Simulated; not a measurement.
**Li3Si5P: a trial structure relaxed**

The task: take a trial cell of Li3Si5P to zero force and stress.

Method: DFT PBE, scalar-relativistic, plane waves, PAW.

### Step 1. The system as given

It takes space group P6/mmm (No. 191, hexagonal). The conventional cell has a = 5.770 Å, b = 5.770 Å, c = 10.124 Å, α = 90.00°, β = 90.00°, γ = 120.00°. Li (site symmetry -6m2) has 3 Si at 1.67 Å as nearest neighbours. Li (site symmetry 6/mmm) has 6 Si at 3.33 Å as nearest neighbours. Around Si (site symmetry mmm) lie 2 Li at 1.67 Å. Si (site symmetry -6m2) is surrounded by 3 Li at 3.33 Å and 3 Si at 3.33 Å. P (site symmetry 6/mmm) has 6 Si at 2.88 Å as nearest neighbours.

As a file:

```
CELL_PARAMETERS angstrom
5.76965 0.00000 0.00000
-2.88482 4.99666 0.00000
0.00000 0.00000 10.12396
ATOMIC_POSITIONS crystal
Li 0.33333 0.66667 0.00000
Li 0.66667 0.33333 0.00000
Li 0.00000 0.00000 0.50000
Si 0.50000 0.00000 0.00000
Si 0.00000 0.50000 0.00000
Si 0.50000 0.50000 0.00000
Si 0.33333 0.66667 0.50000
Si 0.66667 0.33333 0.50000
P 0.00000 0.00000 0.00000
```

A structure generator made this guess: random cell by space group and Wyckoff sites (P6/mmm, No. 191). Lengths come from tabulated atomic sizes and are only a guess.

### Step 2. Probe: one point on a coarse mesh

The input, input.yaml:

```yaml
crystal:
  lattice:
    - [5.7696454, 0.0, 0.0]
    - [-2.8848227, 4.99665949, 0.0]
    - [0.0, 0.0, 10.12396315]
  atoms:
    - { symbol: Li, position: [0.33333333, 0.66666667, 0.0] }
    - { symbol: Li, position: [0.66666667, 0.33333333, 0.0] }
    - { symbol: Li, position: [0.0, 0.0, 0.5] }
    - { symbol: Si, position: [0.5, 0.0, 0.0] }
    - { symbol: Si, position: [0.0, 0.5, 0.0] }
    - { symbol: Si, position: [0.5, 0.5, 0.0] }
    - { symbol: Si, position: [0.33333333, 0.66666667, 0.5] }
    - { symbol: Si, position: [0.66666667, 0.33333333, 0.5] }
    - { symbol: P, position: [0.0, 0.0, 0.0] }
basis:
  ecutwfc: 420
kpoints:
  mp_grid: { grid: [3, 3, 2] }
hamiltonian:
  xc: pbe
scf:
  occupations: { method: gaussian, width: 0.1 }
  lower_state_search: "off"
output:
  forces: true
  stress: true
  eigenvalues: true
```

Run with:

```
$ dft run input.yaml --threads 1 --pin off --max-ram 2048MiB --backend cpu --events-out ev --progress --plain --runs-dir out
```

Log, cut to the lines that bear on the results:

```text
Warning: RAYON_NUM_THREADS=1 ignored (pool sized by the plan → 1); use --threads N
[...]
Pseudopotentials: kind: paw
Pseudopotential: Li, paw, valence charge 3, recommended cutoff 420 eV (normal), Li.paw
Pseudopotential: Si, paw, valence charge 4, recommended cutoff 420 eV (normal), Si.paw
Pseudopotential: P, paw, valence charge 5, recommended cutoff 420 eV (normal), P.paw
Functional definition: PBE
[...]
Crystal: 9 atoms, lattice volume = 291.863 Å³
Basis set: ecut = 420 eV, 5769 PW (Γ), exchange–correlation on 80×80×144 points (8 copies of the dense FFT grid, shifted against one another)
Bands: 26, of which v1, the nominal top of the filled ones, is band 17 counted from 1 (16 counted from 0)
Symmetry: 24 space group operations
[...]
Fermi energy:    0.869513 eV
[...]
--- Forces (eV/Å), atoms counted from 1 ---
  atom   1  Li    -0.00000000    -0.00000000     0.00000000
  atom   2  Li     0.00000000     0.00000000     0.00000000
  atom   3  Li    -0.00000000    -0.00000000     0.00000000
  atom   4  Si    -0.00000000     0.00000000     0.00000000
  atom   5  Si    -0.00000000     0.00000000     0.00000000
  atom   6  Si     0.00000000     0.00000000     0.00000000
  atom   7  Si    -0.00000000     0.00000000     0.00000000
  atom   8  Si     0.00000000    -0.00000000     0.00000000
[...]
--- Stress (GPa, compression-positive) ---
       14.355549       0.000000       0.000000
        0.000000      14.355549       0.000000
        0.000000       0.000000      -0.524325
  P = ⅓ Tr σ = 9.3956 GPa (93.956 kbar)
--- Band table (eV; the first three rows and the last of 6) ---
[... band rows left out ...]
[...]
```

Wall time 5.7 s (1 thread of Arm Neoverse V1, shared host); peak memory 0.43 GiB.

Read-out: pressure 9.4 GPa, largest force 0.00 eV/Å, gap on this mesh none (metal). A guess like this is first relaxed loosely on the coarse mesh.

(Part 1 of 4 ends here.)
